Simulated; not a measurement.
# C2H12AlNSi2: the cost of one run

Computed with an electronic-structure code, Gaussian basis. Level: PBE0-D4/def2-TZVP structures, single points in def2-TZVPP, no counterpoise correction.

Levels: SPW92, PBE-D4, BLYP-D4, r2SCAN-D4, B97M-V, PBE0-D4, B3LYP-D4, r2SCAN0-D4, BHLYP-D4, CAM-B3LYP-D4, wB97X-V, wB97M-V, B2PLYP, PBE-QIDH, RPA on PBE, Hartree-Fock, MP2, CCSD, CCSD(T).

Cores are frozen in the correlated methods. B3LYP uses VWN-RPA correlation. B2PLYP carries no dispersion term here.

94 further runs of the same task are left out: 1 that didn't finish, 93 set aside as unsound or not needed.

## Step 1: Where the work starts

The complex: 22 atoms, charge 0, spin multiplicity 1.

Atoms are counted from 1 here; the program's logs count them from 0.

Bond lengths: Al1–C2 1.967 Å, Al1–C3 1.967 Å, Al1–N4 1.859 Å, Al1–N8 2.057 Å, C2–H9 1.095 Å, C2–H10 1.096 Å, C2–H11 1.096 Å, C3–H12 1.095 Å, C3–H13 1.096 Å, C3–H14 1.096 Å, N4–Si5 1.711 Å, N4–Si6 1.716 Å, Si5–H15 1.489 Å, Si5–H16 1.503 Å, Si5–H17 1.490 Å, Si6–H18 1.490 Å, Si6–H19 1.490 Å, Si6–H20 1.497 Å and more. Angles: C2–Al1–C3 121.0°, C2–Al1–N4 114.4°, C2–Al1–N8 102.8°, C3–Al1–N4 114.8°, C3–Al1–N8 101.5°, N4–Al1–N8 97.1°, Al1–C2–H9 111.3°, Al1–C2–H10 113.7°, Al1–C2–H11 111.6°, H9–C2–H10 106.4°, H9–C2–H11 106.4°, H10–C2–H11 107.1°, Al1–C3–H12 110.9°, Al1–C3–H13 112.0°, Al1–C3–H14 113.7°, H12–C3–H13 106.4°, H12–C3–H14 106.4°, H13–C3–H14 107.1° and more.

Coordinates:

```mol
C2H15AlN2Si2
  3D, bonds by distance, orders not assigned

 22 21  0  0  0  0  0  0  0  0999 V2000
   -0.0976   -0.1534   -0.7416 Al  0  0
    1.4607   -0.7162   -1.8013 C   0  0
   -1.9287   -0.4812   -1.3821 C   0  0
    0.1258   -0.3149    1.0973 N   0  0
   -1.2087    0.0686    2.0964 Si  0  0
    1.6557   -0.7830    1.7163 Si  0  0
   -0.1999    2.2887   -1.7451 H   0  0
    0.0059    1.8994   -0.8310 N   0  0
    1.5602   -1.8065   -1.8133 H   0  0
    2.4127   -0.3229   -1.4277 H   0  0
    1.3705   -0.4025   -2.8477 H   0  0
   -2.1768   -1.5465   -1.3272 H   0  0
   -2.0558   -0.1877   -2.4306 H   0  0
   -2.6975    0.0448   -0.8053 H   0  0
   -0.7920    0.3070    3.5062 H   0  0
   -1.8570    1.3355    1.6128 H   0  0
   -2.2861   -0.9604    2.0988 H   0  0
    1.6150   -0.8813    3.2026 H   0  0
    2.1113   -2.0949    1.1773 H   0  0
    2.7204    0.2084    1.3650 H   0  0
   -0.6657    2.2783   -0.1683 H   0  0
    0.9275    2.2205   -0.5513 H   0  0
  1  2  8  0
  1  3  8  0
  1  4  8  0
  1  8  8  0
  2  9  8  0
  2 10  8  0
  2 11  8  0
  3 12  8  0
  3 13  8  0
  3 14  8  0
  4  5  8  0
  4  6  8  0
  5 15  8  0
  5 16  8  0
  5 17  8  0
  6 18  8  0
  6 19  8  0
  6 20  8  0
  7  8  8  0
  8 21  8  0
  8 22  8  0
M  END
```

Its parts: C2H12AlNSi2 holds atoms 1, 2, 3, 4, 5, 6, 9, 10, 11, 12, 13, 14, 15, 16, 17, 18, 19, 20; NH3 holds atoms 7, 8, 21, 22. Each part counts its atoms afresh in its own runs.

## Step 2: Relaxing C2H12AlNSi2 alone

File relax-a/in.yaml:

```yaml
crystal:
  periodic: [false, false, false]
  atoms:
    - {symbol: Al, position_ang: [-0.097582, -0.153362, -0.741564]}
    - {symbol: C, position_ang: [1.460728, -0.716160, -1.801282]}
    - {symbol: C, position_ang: [-1.928721, -0.481215, -1.382135]}
    - {symbol: N, position_ang: [0.125759, -0.314891, 1.097290]}
    - {symbol: Si, position_ang: [-1.208662, 0.068632, 2.096432]}
    - {symbol: Si, position_ang: [1.655727, -0.782981, 1.716304]}
    - {symbol: H, position_ang: [1.560221, -1.806473, -1.813335]}
    - {symbol: H, position_ang: [2.412660, -0.322875, -1.427665]}
    - {symbol: H, position_ang: [1.370548, -0.402542, -2.847717]}
    - {symbol: H, position_ang: [-2.176774, -1.546469, -1.327224]}
    - {symbol: H, position_ang: [-2.055783, -0.187655, -2.430573]}
    - {symbol: H, position_ang: [-2.697546, 0.044754, -0.805297]}
    - {symbol: H, position_ang: [-0.791981, 0.307016, 3.506196]}
    - {symbol: H, position_ang: [-1.857027, 1.335516, 1.612792]}
    - {symbol: H, position_ang: [-2.286143, -0.960423, 2.098845]}
    - {symbol: H, position_ang: [1.614994, -0.881261, 3.202626]}
    - {symbol: H, position_ang: [2.111298, -2.094933, 1.177289]}
    - {symbol: H, position_ang: [2.720405, 0.208360, 1.364952]}
basis:
  gaussian: {orbitals: def2-TZVP}
hamiltonian: {xc: pbe0, dispersion: d4}
relax: {f_tol: 0.005, max_steps: 200}
```

Started as:

```
dft run in.yaml --threads 4 --pin off --events-out ev --progress --plain --max-ram 63488MiB --backend cuda --devices 0, --max-vram 37GiB
```

**Question.** How long does this run take on 1 × a share of an NVIDIA H100 with 4 threads of AMD EPYC 7R13, shared host?

About 70 s.
